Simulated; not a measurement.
# SiC5: what a guessed cell relaxes into, part 3 of 3

Where does this trial cell of SiC5 go when cell and atoms are let free?

DFT PBE, scalar-relativistic, plane waves, PAW. The steps go on from the part before.

### 5 Spin check on a coarse mesh

Input file input.yaml:

```yaml
crystal:
  lattice:
    - [3.333765114, 0.0, 0.0]
    - [-1.666882557, 2.887125279, 0.0]
    - [0.0, 0.0, 8.4053165645]
  atoms:
    - { symbol: Si, position: [0.0, 0.0, 0.0] }
    - { symbol: C, position: [0.3333333333, 0.6666666667, 0.0], spin: 1.0 }
    - { symbol: C, position: [0.6666666667, 0.3333333333, 0.0], spin: 1.0 }
    - { symbol: C, position: [0.5, 0.0, 0.5], spin: 1.0 }
    - { symbol: C, position: [0.5, 0.5, 0.5], spin: 1.0 }
    - { symbol: C, position: [0.0, 0.5, 0.5], spin: 1.0 }
basis:
  ecutwfc: 420
kpoints:
  mp_grid: { grid: [6, 6, 2] }
hamiltonian:
  xc: pbe
scf:
  occupations: { method: gaussian, width: 0.1 }
  lower_state_search: "off"
output:
  forces: true
  stress: true
  eigenvalues: true
  populations: true
magnetization:
  spin_polarized: true
```

Run with:

```
> dft run input.yaml --threads 1 --pin off --max-ram 2560MiB --backend cpu --events-out ev --progress --plain --runs-dir out
```

Log, cut to the lines that bear on the results:

```text
[...]
SCF converged after 18 iterations
Magnetization: -0.0000 μB (12.0000 up, 12.0000 down)
Absolute magnetization: 0.0000 μB (∫|ρ↑−ρ↓|, with the PAW one-centre terms)
Spin contamination: 0.0000 ħ² per cell (⟨S²⟩ above its minimum at these occupations)
[...]
--- Löwdin populations: 6 sites ---
  site symbol       q [e]    m [muB]
     0     Si      2.7855     0.0000
     1      C      4.4688    -0.0000
     2      C      4.4688    -0.0000
     3      C      3.9787    -0.0000
     4      C      3.9787    -0.0000
     5      C      3.9787    -0.0000
  spilling = 0.014204 (of n_electrons = 24.000000)
```

Wall time 6.1 s (1 thread of Intel Xeon at 2.70GHz, shared host); peak memory 0.36 GiB.

By site:

| atom | Löwdin electrons |
| --- | --- |
| Si1 | 2.79 |
| C2 | 4.47 |
| C3 | 4.47 |
| C4 | 3.98 |
| C5 | 3.98 |
| C6 | 3.98 |

The Löwdin counts miss 0.34 of the 24 electrons, which the atomic orbitals do not span, so they are no charges.

The same cell is solved with trial moments on C. The largest site moment that stays is 0.00 μB and the cell's total 0.00 μB. The workflow keeps spin only above 0.25 μB on a site, so the next run goes without spin.

### 6 Final relaxation

The end of the coarse run is made exact in the group found at a tolerance of 0.06 Å and reduced to its primitive cell.

Input file input.yaml:

```yaml
crystal:
  lattice:
    - [3.333765114, 0.0, 0.0]
    - [-1.666882557, 2.887125279, 0.0]
    - [0.0, 0.0, 8.4053165645]
  atoms:
    - { symbol: Si, position: [0.0, 0.0, 0.0] }
    - { symbol: C, position: [0.3333333333, 0.6666666667, 0.0] }
    - { symbol: C, position: [0.6666666667, 0.3333333333, 0.0] }
    - { symbol: C, position: [0.5, 0.0, 0.5] }
    - { symbol: C, position: [0.5, 0.5, 0.5] }
    - { symbol: C, position: [0.0, 0.5, 0.5] }
basis:
  ecutwfc: 420
kpoints:
  mp_grid: { grid: [12, 12, 6] }
hamiltonian:
  xc: pbe
scf:
  occupations: { method: gaussian, width: 0.1 }
output:
  forces: true
  stress: true
  eigenvalues: true
  write_density: true
  write_potential: true
  elf: true
  volumetric_format: npy
relax:
  adjacent_minimum: "off"
  f_tol: 0.01
  max_steps: 80
  cell: { stress_tol: 0.05 }
```

Run with:

```
> dft run input.yaml --threads 1 --pin off --max-ram 2560MiB --backend cpu --events-out ev --progress --plain --runs-dir out
```

Log:

```text
Warning: RAYON_NUM_THREADS=1 ignored (pool sized by the plan → 1); use --threads N
[... 9 set-up lines as earlier in the session ...]
Crystal: 6 atoms, lattice volume = 80.901 Å³
Basis set: ecut = 420 eV, 1601 PW (Γ), exchange–correlation on 48×48×120 points (8 copies of the dense FFT grid, shifted against one another)
Bands: 18, of which v1, the nominal top of the filled ones, is band 12 counted from 1 (11 counted from 0)
[... 1 set-up line as earlier in the session ...]
Space group: P6/mmm (ITA 191), of the structure as read, at distance tolerance 4.3e-5 Å
k-points: 76 of 864
[... 8 set-up lines as earlier in the session ...]
SCF iter   1: F=—  HF=-1873.996362 eV  |F-HF|=—  |Δ(HF+E_count)|=         —  Δρ=2.13e-2  dr2=5.18e-1  ethr=1.77e-3  ⟨swp⟩=5.6  Hψ=7880  notcnv=0
preconditioner: auto → LDOS  [metal: Δε(μ)=0.010 eV  Ē_g=10.239 eV  σ=0.100 eV  W_gap=0.06  n_scr=10 (ndim 8)  ℏωp=20.2 eV  f_vac=0.145  D(μ)=1.73/eV (n_scr^D=4)  β→1.0]
SCF iter   2: F=—  HF=-1873.935714 eV  |F-HF|=—  |Δ(HF+E_count)|=   6.06e-2  Δρ=6.12e-3  dr2=1.32e-1  ethr=1.77e-3  ⟨swp⟩=3.0  Hψ=3183  notcnv=0  defer=73
SCF iter   3: F=—  HF=-1873.930317 eV  |F-HF|=—  |Δ(HF+E_count)|=   5.40e-3  Δρ=8.71e-4  dr2=2.53e-3  ethr=5.52e-4  ⟨swp⟩=1.1  Hψ=1288  notcnv=0  defer=79
SCF iter   4: F=—  HF=-1873.930486 eV  |F-HF|=—  |Δ(HF+E_count)|=   1.68e-4  Δρ=1.50e-4  dr2=1.64e-5  ethr=1.06e-5  ⟨swp⟩=1.0  Hψ=1283  notcnv=0  defer=79
SCF iter   5: F=—  HF=-1873.930550 eV  |F-HF|=—  |Δ(HF+E_count)|=   6.44e-5  Δρ=3.90e-5  dr2=2.50e-6  ethr=6.81e-8  ⟨swp⟩=2.2  Hψ=2109  notcnv=0  defer=79
SCF iter   6: F=-1873.930550 eV  HF=-1873.930550 eV  |F-HF|=3.82e-8  |Δ(HF+E_count)|=   8.19e-8  Δρ=7.26e-6  dr2=5.46e-8  ethr=4.17e-10  ⟨swp⟩=10.4  Hψ=10631  notcnv=0
SCF 1 converged in 6 iterations: F = -1873.930550 eV  dr2 = 5.46e-8
relax step   1: F+E_penalty+E_count = -1873.93055015 eV  Δ(F+E_penalty+E_count) = +0.000e0 eV  max|allowed force component| = 1.308e-15 eV/Å  Δτ_max = 0.0000 Å  P = -2.282 GPa  Ω = 80.901 Å³  (6 SCF iters, dr2 threshold 1.00e-7 eV, accepted)
Crystal: 6 atoms, lattice volume = 80.321 Å³
Basis set: ecut = 420 eV, 1577 PW (Γ), exchange–correlation on 48×48×120 points (8 copies of the dense FFT grid, shifted against one another)
Initial density: handed on by an earlier stage of this run
Initial wavefunctions: those handed on with the density
iter 1 solved again at ethr=2.81e-5 eV; its pass at ethr=3.10e-3 eV (dr2=6.75e-3 eV) is discarded
SCF iter   1: F=—  HF=-1873.939881 eV  |F-HF|=—  |Δ(HF+E_count)|=         —  Δρ=1.34e-3  dr2=6.79e-3  ethr=2.81e-5  ⟨swp⟩=1.0  Hψ=7970  notcnv=0
preconditioner: auto → LDOS  [metal: Δε(μ)=0.062 eV  Ē_g=10.341 eV  σ=0.100 eV  W_gap=0.32  n_scr=10 (ndim 8)  ℏωp=20.3 eV  f_vac=0.150  D(μ)=2.91/eV (n_scr^D=24)  β→1.0]
SCF iter   2: F=—  HF=-1873.939151 eV  |F-HF|=—  |Δ(HF+E_count)|=   7.30e-4  Δρ=2.71e-4  dr2=3.74e-5  ethr=2.81e-5  ⟨swp⟩=1.0  Hψ=1368  notcnv=0
SCF iter   3: F=—  HF=-1873.939221 eV  |F-HF|=—  |Δ(HF+E_count)|=   6.97e-5  Δρ=6.30e-5  dr2=3.99e-6  ethr=2.50e-9  ⟨swp⟩=13.8  Hψ=13615  notcnv=0
SCF iter   4: F=-1873.939220 eV  HF=-1873.939220 eV  |F-HF|=2.28e-8  |Δ(HF+E_count)|=   7.24e-7  Δρ=1.59e-5  dr2=1.72e-7  ethr=2.50e-9  ⟨swp⟩=10.7  Hψ=10621  notcnv=0
SCF 2 converged in 4 iterations: F = -1873.939220 eV  dr2 = 1.72e-7
relax step   2: F+E_penalty+E_count = -1873.93922043 eV  Δ(F+E_penalty+E_count) = -8.670e-3 eV  max|allowed force component| = 1.110e-15 eV/Å  Δτ_max = 0.0000 Å  P = -1.312 GPa  Ω = 80.321 Å³  energy of the carried Pulay correction = +1.106e-3 eV  (4 SCF iters, dr2 threshold 6.00e-7 eV, accepted)
Crystal: 6 atoms, lattice volume = 79.364 Å³
Basis set: ecut = 420 eV, 1575 PW (Γ), exchange–correlation on 48×48×120 points (8 copies of the dense FFT grid, shifted against one another)
iter 1 solved again at ethr=7.88e-5 eV; its pass at ethr=3.10e-3 eV (dr2=1.89e-2 eV) is discarded
SCF iter   1: F=—  HF=-1873.946398 eV  |F-HF|=—  |Δ(HF+E_count)|=         —  Δρ=2.09e-3  dr2=1.88e-2  ethr=7.88e-5  ⟨swp⟩=1.0  Hψ=8159  notcnv=0
preconditioner: auto → LDOS  [metal: Δε(μ)=0.016 eV  Ē_g=10.412 eV  σ=0.100 eV  W_gap=0.09  n_scr=10 (ndim 8)  ℏωp=20.4 eV  f_vac=0.144  D(μ)=2.89/eV (n_scr^D=24)  β→1.0]
SCF iter   2: F=—  HF=-1873.944655 eV  |F-HF|=—  |Δ(HF+E_count)|=   1.74e-3  Δρ=4.25e-4  dr2=1.35e-4  ethr=7.85e-5  ⟨swp⟩=1.0  Hψ=1368  notcnv=0
SCF iter   3: F=—  HF=-1873.944737 eV  |F-HF|=—  |Δ(HF+E_count)|=   8.17e-5  Δρ=1.02e-4  dr2=1.05e-5  ethr=5.64e-7  ⟨swp⟩=2.2  Hψ=2100  notcnv=0
SCF iter   4: F=-1873.944735 eV  HF=-1873.944736 eV  |F-HF|=1.13e-7  |Δ(HF+E_count)|=   1.41e-6  Δρ=2.53e-5  dr2=4.40e-7  ethr=2.50e-9  ⟨swp⟩=9.4  Hψ=11544  notcnv=0
SCF 3 converged in 4 iterations: F = -1873.944735 eV  dr2 = 4.40e-7
relax step   3: F+E_penalty+E_count = -1873.94473547 eV  Δ(F+E_penalty+E_count) = -5.515e-3 eV  max|allowed force component| = 1.480e-16 eV/Å  Δτ_max = 0.0000 Å  P = +0.035 GPa  Ω = 79.364 Å³  energy of the carried Pulay correction = +2.993e-3 eV  (4 SCF iters, dr2 threshold 6.00e-7 eV, accepted)
[... from here on, the SCF cycles and remarks between the steps are left out ...]
relax step   4: F+E_penalty+E_count = -1873.94506258 eV  Δ(F+E_penalty+E_count) = -3.271e-4 eV  max|allowed force component| = 1.727e-16 eV/Å  Δτ_max = 0.0000 Å  P = +0.003 GPa  Ω = 79.239 Å³  energy of the carried Pulay correction = +3.267e-3 eV  (4 SCF iters, dr2 threshold 1.76e-8 eV, accepted)
relax step   5: F+E_penalty+E_count = -1873.94619452 eV  Δ(F+E_penalty+E_count) = -1.132e-3 eV  max|allowed force component| = 1.160e-15 eV/Å  Δτ_max = 0.0000 Å  P = -0.015 GPa  Ω = 78.757 Å³  energy of the carried Pulay correction = +4.319e-3 eV  (6 SCF iters, accepted)
relax step   6: F+E_penalty+E_count = -1873.94236071 eV  Δ(F+E_penalty+E_count) = +3.834e-3 eV  max|allowed force component| = 5.921e-16 eV/Å  Δτ_max = 0.0000 Å  P = -0.085 GPa  Ω = 78.757 Å³  stress off target by 9.66e-2 GPa  SCF on the basis re-selected at this cell (its energy is not comparable with the rows above)  (4 SCF iters)
relax step   7: F+E_penalty+E_count = -1873.94506152 eV  Δ(F+E_penalty+E_count) = -2.701e-3 eV  max|allowed force component| = 5.921e-16 eV/Å  Δτ_max = 0.0000 Å  P = -0.027 GPa  Ω = 77.664 Å³  energy of the carried Pulay correction = +2.353e-3 eV  (5 SCF iters, dr2 threshold 2.33e-8 eV, accepted)
relax step   8: F+E_penalty+E_count = -1873.94291116 eV  Δ(F+E_penalty+E_count) = +2.150e-3 eV  max|allowed force component| = 9.745e-16 eV/Å  Δτ_max = 0.0000 Å  P = -0.048 GPa  Ω = 77.664 Å³  stress off target by 6.45e-2 GPa  SCF on the basis re-selected at this cell (its energy is not comparable with the rows above)  (4 SCF iters)
relax step   9: F+E_penalty+E_count = -1873.94426744 eV  Δ(F+E_penalty+E_count) = -1.356e-3 eV  max|allowed force component| = 5.798e-16 eV/Å  Δτ_max = 0.0000 Å  P = +0.002 GPa  Ω = 77.105 Å³  energy of the carried Pulay correction = +1.213e-3 eV  (5 SCF iters, dr2 threshold 1.04e-8 eV, accepted)
relax step  10: F+E_penalty+E_count = -1873.94479847 eV  Δ(F+E_penalty+E_count) = -5.310e-4 eV  max|allowed force component| = 1.690e-15 eV/Å  Δτ_max = 0.0000 Å  P = +0.004 GPa  Ω = 76.863 Å³  energy of the carried Pulay correction = +1.728e-3 eV  (6 SCF iters, accepted)
iter 1 solved again at ethr=2.02e-7 eV; its pass at ethr=3.10e-3 eV (dr2=4.86e-5 eV) is discarded
SCF iter   1: F=—  HF=-1873.943142 eV  |F-HF|=—  |Δ(HF+E_count)|=         —  Δρ=5.18e-5  dr2=3.19e-7  ethr=2.02e-7  ⟨swp⟩=3.2  Hψ=11797  notcnv=0
preconditioner: auto → LDOS  [metal: Δε(μ)=0.040 eV  Ē_g=10.417 eV  σ=0.100 eV  W_gap=0.22  n_scr=10 (ndim 8)  ℏωp=20.7 eV  f_vac=0.122  D(μ)=2.85/eV (n_scr^D=24)  β→1.0]
SCF iter   2: F=—  HF=-1873.943152 eV  |F-HF|=—  |Δ(HF+E_count)|=   9.47e-6  Δρ=4.16e-6  dr2=6.19e-9  ethr=1.33e-9  ⟨swp⟩=2.0  Hψ=2305  notcnv=0
SCF iter   3: F=—  HF=-1873.943152 eV  |F-HF|=—  |Δ(HF+E_count)|=   6.99e-9  Δρ=5.43e-7  dr2=1.50e-10  ethr=2.58e-11  ⟨swp⟩=2.0  Hψ=2302  notcnv=0
SCF iter   4: F=-1873.943152 eV  HF=-1873.943152 eV  |F-HF|=2.27e-12  |Δ(HF+E_count)|=  9.69e-11  Δρ=1.13e-7  dr2=1.05e-11  ethr=1.00e-12  ⟨swp⟩=7.6  Hψ=7373  notcnv=0
SCF 11 converged in 4 iterations: F = -1873.943152 eV  dr2 = 1.05e-11
relax step  11: F+E_penalty+E_count = -1873.94315156 eV  Δ(F+E_penalty+E_count) = +1.647e-3 eV  max|allowed force component| = 1.542e-15 eV/Å  Δτ_max = 0.0000 Å  P = -0.006 GPa  Ω = 76.863 Å³  stress off target by 3.88e-2 GPa  SCF on the basis re-selected at this cell (its energy is not comparable with the rows above)  (4 SCF iters)
basis re-selected at this cell: Δ(F+E_penalty+E_count) = +1.647e-3 eV, ΔP = -0.010 GPa vs the last step (what re-selecting the basis moved, of the pressure what is left beyond the Pulay correction that the steps carried, after the strain that the cell walked since its last selection, with what the two solves' SCF thresholds leave and, on support functions, any second-order correction that the steps lacked; it is no measure of the basis error at this ecutwfc). This SCF's stress stands 3.88e-2 GPa from its target on what of the cell is left free (relax.cell.stress_tol is 5.00e-2 GPa) and its largest allowed force component is 1.54e-15 eV/Å (relax.f_tol is 1.00e-2 eV/Å): within both
SCF converged after 4 iterations
Free energy (F): -1873.943152 eV
Harris-Foulkes:  -1873.943152 eV  (|F-HF|=2.27e-12)
Internal energy: -1873.928895 eV  (E = F + TS)
E sigma→0 (E₀):  -1873.936023 eV
Entropy (-TS):   -0.014256 eV (-2.376 meV/atom)
Fermi energy:    5.054336 eV
--- Per-component energies (eV) ---
  E_band       = -64.076525
  E_kinetic    = 466.627149
  E_local      = -953.085848  (includes V_loc(G=0)·N_el)
  E_nonlocal   = 162.321735
  E_hartree    = 313.485792
  E_xc         = -290.368813
  E_vxc        = -337.602456  (∫ρ·V_xc dr)
  E_paw        = -1003.822293  (= ΣΔE_a)
  E_vpaw       = -29.308697  (= ΣTr[D̂ρ^β])
  E_aug_tail   = 0.000028  (compensation charges beyond the density's cutoff)
  E_ewald      = -569.086644
  E_smearing   = -0.014256  (= −TS)
  E_closure    = -0.000000  (closes the sum)
  Σ components = -1873.943152   (vs F -1873.943152, Δ=0.00e0)
--- Forces (eV/Å), atoms counted from 1 ---
  atom   1  Si    -0.00000000     0.00000000     0.00000000
  atom   2  C      0.00000000    -0.00000000     0.00000000
  atom   3  C      0.00000000     0.00000000    -0.00000000
  atom   4  C     -0.00000000     0.00000000     0.00000000
  atom   5  C     -0.00000000    -0.00000000     0.00000000
  atom   6  C      0.00000000    -0.00000000     0.00000000
  max |Σ_I F_I| component: 7.40e-17 eV/Å
--- Stress (GPa, compression-positive) ---
        0.010513       0.000000       0.000000
        0.000000       0.010513       0.000000
        0.000000       0.000000      -0.038826
  P = ⅓ Tr σ = -0.0059 GPa (-0.059 kbar)
--- Band table (eV; the first three rows and the last of 76) ---
  k-point 0: bands = ["-13.2135", "-12.8946", "-5.6336", "-1.8992", "-0.9804", "-0.7961", "-0.7961", "0.3771", "0.3771", "2.0335", "2.2359", "2.2359", "2.9674", "2.9674", "6.6609", "8.3650", "9.1960", "9.1960"]
  k-point 1: bands = ["-13.2123", "-12.8960", "-5.6337", "-1.8471", "-1.0504", "-0.7961", "-0.7961", "0.3769", "0.3769", "2.0334", "2.2356", "2.2356", "2.9673", "2.9673", "6.7626", "8.3649", "9.1959", "9.1959"]
  k-point 2: bands = ["-13.2100", "-12.8987", "-5.6335", "-1.7018", "-1.2304", "-0.7960", "-0.7960", "0.3771", "0.3771", "2.0334", "2.2355", "2.2355", "2.9672", "2.9672", "6.9854", "8.3667", "9.1977", "9.1977"]
  k-point 75: bands = ["-10.0161", "-10.0161", "-8.5643", "-8.5643", "-6.6058", "-4.9301", "2.6170", "2.6170", "3.0193", "3.0193", "3.7430", "3.7430", "5.5270", "5.6851", "5.6851", "7.1409", "8.2530", "11.3065"]
--- Relaxed structure (8 steps of the walk, 8 accepted, 3 SCFs on fresh bases) ---
  F+E_penalty+E_count = -1873.94315156 eV   max|allowed force component| = 1.542e-15 eV/Å   (the final SCF, on the basis selected at the relaxed cell)
  cell:  # Å, volume = 76.8627 Å³
    - [3.311322148293554, 9.300769445861895e-33, 2.6974793021289758e-18]
    - [-1.655661074146777, 2.8676891005362792, -1.348739651064505e-18]
    - [6.8010692670772724e-18, -4.990549830525002e-32, 8.094349788097627]
  atoms:
    - { symbol: Si, position: [-2.695926233514944e-32, -9.961657724209412e-33, -4.522674363248106e-50] }
    - { symbol: C, position: [0.3333333333333333, 0.6666666666666667, 6.373603010382691e-35] }
    - { symbol: C, position: [0.666666666666667, 0.33333333333333337, -7.222237291452134e-35] }
    - { symbol: C, position: [0.5, 1.2807845645412106e-32, 0.5000000000000001] }
    - { symbol: C, position: [0.5, 0.5000000000000001, 0.5000000000000001] }
    - { symbol: C, position: [5.448420958038552e-17, 0.5000000000000001, 0.5000000000000001] }
```

Run time: 91 s. Hardware: 1 thread of Intel Xeon at 2.70GHz, shared host; peak memory 0.43 GiB.

Step by step:

| step | E - E(step 1) (eV/cell) | largest force component (eV/Å) | pressure (GPa) | volume (Å³) |
| --- | --- | --- | --- | --- |
| 1 | 0.0000 | 0.0000 | -2.28 | 80.90 |
| 2 | -0.0087 | 0.0000 | -1.31 | 80.32 |
| 3 | -0.0142 | 0.0000 | 0.03 | 79.36 |
| 4 | -0.0145 | 0.0000 | 0.00 | 79.24 |
| 5 | -0.0156 | 0.0000 | -0.01 | 78.76 |
| 6 | -0.0118 | 0.0000 | -0.08 | 78.76 |
| 7 | -0.0145 | 0.0000 | -0.03 | 77.66 |
| 8 | -0.0124 | 0.0000 | -0.05 | 77.66 |
| 9 | -0.0137 | 0.0000 | 0.00 | 77.11 |
| 10 | -0.0142 | 0.0000 | 0.00 | 76.86 |
| 11 | -0.0126 | 0.0000 | -0.01 | 76.86 |

Step 1 is the start. Steps 6, 8, 11 each repeat the geometry before them on a plane-wave basis chosen anew, so the energy can jump there without any move.

|  | before | after | change |
| --- | --- | --- | --- |
| a (Å) | 3.334 | 3.311 | -0.7 % |
| b (Å) | 3.334 | 3.311 | -0.7 % |
| c (Å) | 8.405 | 8.094 | -3.7 % |
| volume (Å³/atom) | 13.48 | 12.81 | -5.0 % |
| shortest distance (Å) | 1.667 | 1.656 | -0.7 % |
| space group (0.01 Å) | P6/mmm | P6/mmm | same |

Forces and stress were held to the start's 24 operations: a distortion of lower symmetry was not tested.

Density in a lattice plane of the grid's cell (edges 3.31 and 3.31 Å, at 0.000 of the third edge), which holds Si and C.

Ten even steps from '0' (0.06 e/Å³) to '9' (1.66 e/Å³):
```
001123333444444333321000
011233445555554443321100
122344566777765443322111
233456788888876543322222
334467899999875443333333
334578999999865433333333
334679999998754333444443
345689999987543344555543
345689999865444456776544
345678887654445678887654
344567765444456899998654
334555544334578999998654
334444433345789999997643
333333333456899999987543
333333334457899999876443
222222334567888888765433
111122334456777766544322
000112334445555554433211
000012333344444433332110
000122333333333333322100
```
Columns run along the first of these edges and rows up along the second, over one cell in 24 and 20 even steps from the bottom left corner. Atoms in the plane (fractional): Si at (1.00, 1.00), C at (0.33, 0.67), C at (0.67, 0.33).

ELF in the same plane.

Values, 12 rows by 12 columns:
```
0.24 0.29 0.56 0.66 0.61 0.56 0.56 0.61 0.65 0.56 0.27 0.20
0.32 0.56 0.75 0.79 0.68 0.57 0.69 0.79 0.75 0.57 0.33 0.27
0.54 0.66 0.79 0.67 0.33 0.32 0.68 0.78 0.66 0.57 0.57 0.56
0.50 0.61 0.68 0.33 0.07 0.31 0.66 0.61 0.53 0.66 0.75 0.65
0.41 0.56 0.57 0.32 0.31 0.56 0.56 0.43 0.61 0.78 0.79 0.61
0.38 0.56 0.69 0.68 0.66 0.56 0.44 0.56 0.66 0.68 0.69 0.56
0.41 0.61 0.79 0.78 0.61 0.43 0.56 0.56 0.31 0.32 0.57 0.56
0.50 0.65 0.75 0.66 0.53 0.61 0.66 0.31 0.07 0.33 0.68 0.61
0.54 0.56 0.57 0.57 0.66 0.78 0.68 0.32 0.33 0.67 0.79 0.66
0.32 0.27 0.33 0.57 0.75 0.79 0.69 0.57 0.68 0.79 0.75 0.56
0.24 0.20 0.27 0.56 0.65 0.61 0.56 0.56 0.61 0.66 0.56 0.29
0.54 0.24 0.32 0.54 0.50 0.41 0.38 0.41 0.50 0.54 0.32 0.24
```
Columns run along the first of these edges and rows up along the second, over one cell in 12 and 12 even steps from the bottom left corner. Atoms in the plane (fractional): Si at (1.00, 1.00), C at (0.33, 0.67), C at (0.67, 0.33).

Both are smooth fields of the valence electrons: close to the nuclei they are not physical.

Outside the cores ELF peaks at 0.84 beside C, off the lines to its neighbours, 0.8 Å from C; 0.81 on the C–Si line, 0.7 Å from C; 0.79 on the C–C line, 0.8 Å from C.

### 7 Summary of results

The summary covers parts 1 to 3. Changes of volume or cell count from the first structure of part 1.

```
                              quantity                                                                       value
symmetry at the end (tolerance 0.05 Å)                                                space group P6/mmm (No. 191)
                     conventional cell  a = 3.311 Å, b = 3.311 Å, c = 8.094 Å, α = 90.00°, β = 90.00°, γ = 120.00°
                                volume                                                               12.81 Å³/atom
              energy over the elements                                                               +2.77 eV/atom
                       gap on the mesh                                                                none (metal)
```

What this shows: The space group P6/mmm (No. 191) is kept, and the volume per atom shrinks by 10.7 % from the first guess. With a positive formation energy it can't be a ground state. No finished test with a distortion of lower symmetry is shown, so the end may be a saddle point. Layers here are held mostly by dispersion, which this level lacks, so their spacing and the stiffness across them are unreliable there. Other magnetic orders were not searched.
